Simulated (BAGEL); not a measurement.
# A workflow on SiH2OF2 (SMILES O[SiH](F)F)

We compute a single-point energy (HF/def2-SV(P)), then the energy (NEVPT2(2,2)/def2-SV(P)), then a single-point energy (CASPT2(2,2)/def2-SV(P)) of SiH2OF2. 

The results are computed with BAGEL 1.2.2.

### Step 1. Starting point

SiH2OF2: 6 atoms, total charge 0, spin state singlet. SMILES: `O[SiH](F)F`. At this shape the atoms don't form one bonded unit as the SMILES string has it.

Bond lengths: O1–Si2 1.614 Å, Si2–F3 1.584 Å, Si2–F4 1.584 Å, Si2–H6 1.463 Å. Angles: O1–Si2–F3 111.2°, O1–Si2–F4 111.2°, F3–Si2–F4 105.5°, O1–Si2–H6 108.6°, F3–Si2–H6 110.2°, F4–Si2–H6 110.2°.

### Step 2. A single-point energy at HF/def2-SV(P) (density fitting with svp-jkfit) (run 1)

input.json reads:

```json
{ "bagel": [

{
  "title": "molecule",
  "basis": "def2-sv_p_.json",
  "df_basis": "svp-jkfit",
  "angstrom": false,
  "geometry": [
    { "atom": "O", "xyz": [     1.77047496,     1.99690950,     1.71436899 ] },
    { "atom": "Si", "xyz": [     1.94754230,    -0.59976317,     3.30476250 ] },
    { "atom": "F", "xyz": [     3.10103112,    -2.80866403,     1.64633885 ] },
    { "atom": "F", "xyz": [    -0.76780517,    -1.55124027,     4.13038384 ] },
    { "atom": "H", "xyz": [    -0.90215525,     2.23554601,    -2.58797993 ] },
    { "atom": "H", "xyz": [     3.52111724,    -0.16059082,     5.53407240 ] }
  ]
},

{
  "title": "hf"
},

{
  "title": "print",
  "file": "orbitals.molden",
  "orbitals": true
}

]}
```

The basis set def2-SV(P) is read from a file made from the Basis Set Exchange's data (not shown).

Started as:

```
$ BAGEL_NUM_THREADS=1 BAGEL input.json > input.out
```

The log of the run:

```text
* using 1 threads per process

  ===============================================================
  ===============================================================

  *** Geometry ***

  { "atom" : "O", "xyz" : [      1.770475,      1.996909,      1.714369 ] },
  { "atom" : "Si", "xyz" : [      1.947542,     -0.599763,      3.304762 ] },
  { "atom" : "F", "xyz" : [      3.101031,     -2.808664,      1.646339 ] },
  { "atom" : "F", "xyz" : [     -0.767805,     -1.551240,      4.130384 ] },
  { "atom" : "H", "xyz" : [     -0.902155,      2.235546,     -2.587980 ] },
  { "atom" : "H", "xyz" : [      3.521117,     -0.160591,      5.534072 ] },

  Number of auxiliary basis functions:      395

  Since a DF basis is specified, we compute 2- and 3-index integrals:
    o Being stored without compression. Storage requirement is 0.013 GB

  Number of basis functions:       64
  Number of electrons      :       42

    * METHOD: MOLECULE                             0.29

  *** RHF ***

  === Nuclear Repulsion ===
   183.3260508268

      * DIIS with orbital gradients will be used.

  === RHF iteration (def2-sv_p_.json) ===
      0       -562.92552221          0.03275906           0.09
      1       -562.44858139          0.04179530           0.07
      2       -563.26308402          0.01418536           0.07
[... 15 lines of this table left out ...]
     18       -563.37692307          0.00000001           0.05
    * SCF iteration converged.

    * Permanent dipole moment:
           (    0.483308,    -0.508609,     1.016203) a.u.

    * METHOD: HF                                   1.46

    * METHOD: PRINT                                0.04

  ===============================================================
```

Wall time 2.6 s (1 thread of AMD EPYC 7R43 (Zen 3), shared host); peak memory 0.14 GiB.

### Step 3. A single-point energy at NEVPT2(2,2)/def2-SV(P) (density fitting with svp-jkfit) (run 2)

job.json reads:

```json
{ "bagel": [

{
  "title": "molecule",
  "basis": "def2-sv_p_.json",
  "df_basis": "svp-jkfit",
  "angstrom": false,
  "geometry": [
    { "atom": "O", "xyz": [     1.77047496,     1.99690950,     1.71436899 ] },
    { "atom": "Si", "xyz": [     1.94754230,    -0.59976317,     3.30476250 ] },
    { "atom": "F", "xyz": [     3.10103112,    -2.80866403,     1.64633885 ] },
    { "atom": "F", "xyz": [    -0.76780517,    -1.55124027,     4.13038384 ] },
    { "atom": "H", "xyz": [    -0.90215525,     2.23554601,    -2.58797993 ] },
    { "atom": "H", "xyz": [     3.52111724,    -0.16059082,     5.53407240 ] }
  ]
},

{ "title": "hf" },

{ "title": "nevpt2", "nstate": 1, "nact": 2, "nclosed": 20, "active": [21, 22], "maxiter": 200, "natocc": true, "ncore": 8 },

{ "title": "print", "file": "orbitals.molden", "orbitals": true }

]}
```

The basis set def2-SV(P) is read from a file made from the Basis Set Exchange's data (not shown).

Started as:

```
$ BAGEL_NUM_THREADS=1 BAGEL job.json > job.out
```

The log of the run:

```text
* using 1 threads per process

  ===============================================================
  ===============================================================

  *** Geometry ***

[... 30 lines left out ...]
    * SCF iteration converged.
[... 1 line left out ...]
    * Permanent dipole moment:
[... 28 lines left out ...]
    * Second-order optimization converged. *
[... 9 lines left out ...]
     * ci vector, state   0, <S^2> = 0.0000
       2.     0.7757829294
       .2    -0.6309998783

  === DF-NEVPT2 calculation ===

    * 3-index integral transformation done
    * assembly done

      NEVPT2 correlation energy:   -0.5931321166      0.11

          (+0)     -0.5360852685
          (+0)'    -0.0086937305
          (+1)     -0.0101928138
          (+1)'    -0.0000000000
          (+2)     -0.0000420403
          (-1)     -0.0380321159
          (-1)'     0.0000000000
          (-2)     -0.0000861476

      NEVPT2 total energy:       -564.1370547440

    * METHOD: NEVPT2                               3.60

    * METHOD: PRINT                                0.03

  ===============================================================
```

Wall time 6 s (1 thread of AMD EPYC 7R43 (Zen 3), shared host); peak memory 0.14 GiB.

### Step 4. A single-point energy at CASPT2(2,2)/def2-SV(P) (density fitting with svp-jkfit) (run 3)

caspt2.json reads:

```json
{ "bagel": [

{
  "title": "molecule",
  "basis": "def2-sv_p_.json",
  "df_basis": "svp-jkfit",
  "angstrom": false,
  "geometry": [
    { "atom": "O", "xyz": [     1.77047496,     1.99690950,     1.71436899 ] },
    { "atom": "Si", "xyz": [     1.94754230,    -0.59976317,     3.30476250 ] },
    { "atom": "F", "xyz": [     3.10103112,    -2.80866403,     1.64633885 ] },
    { "atom": "F", "xyz": [    -0.76780517,    -1.55124027,     4.13038384 ] },
    { "atom": "H", "xyz": [    -0.90215525,     2.23554601,    -2.58797993 ] },
    { "atom": "H", "xyz": [     3.52111724,    -0.16059082,     5.53407240 ] }
  ]
},

{ "title": "hf" },

{ "title": "casscf", "nstate": 1, "nact": 2, "nclosed": 20, "nspin": 0, "active": [21, 22], "maxiter": 200, "natocc": true },

{ "title": "print", "file": "orbitals.molden", "orbitals": true },

{ "title": "smith", "method": "caspt2", "ms": true, "xms": true, "sssr": true, "shift": 0.2, "shift_imag": true, "ncore": 8 }

]}
```

The basis set def2-SV(P) is read from a file made from the Basis Set Exchange's data (not shown).

Started as:

```
$ BAGEL_NUM_THREADS=1 BAGEL caspt2.json > caspt2.out
```

The log of the run:

```text
* using 1 threads per process

  ===============================================================
  ===============================================================

  *** Geometry ***

[... 32 lines left out ...]
    * Permanent dipole moment:
[... 37 lines left out ...]
     * ci vector, state   0, <S^2> = 0.0000
[... 21 lines left out ...]
       #      aibj      arbs      arbi      airj      risj      airs      arst      rist         Etot      error   time
[... 8 lines left out ...]
      ------------------------------------------------------------------------------------------------------------------

    * CASPT2 energy : state  0     -564.1424448049
        w/o shift correction       -564.1407950544
        reference weight              0.8756688089

    * METHOD: SMITH                                0.79

  ===============================================================
```

Wall time 6.6 s (1 thread of AMD EPYC 7R43 (Zen 3), shared host); peak memory 0.14 GiB.

### Step 5. Summary of results

```
                                   quantity          value
         run 1, HF/def2-SV(P): total energy  -563.37692 Eh
        run 1, HF/def2-SV(P): dipole moment         3.14 D
          run 1, HF/def2-SV(P): HOMO energy      -10.90 eV
          run 1, HF/def2-SV(P): LUMO energy       -4.29 eV
        run 1, HF/def2-SV(P): HOMO–LUMO gap        6.61 eV
run 2, NEVPT2(2,2)/def2-SV(P): total energy  -564.13705 Eh
run 3, CASPT2(2,2)/def2-SV(P): total energy  -564.14244 Eh
```

What this shows: One bond (run 1, HF/def2-SV(P)) is far stretched, which a spin-restricted single reference describes badly; a broken-symmetry solution may lie lower.
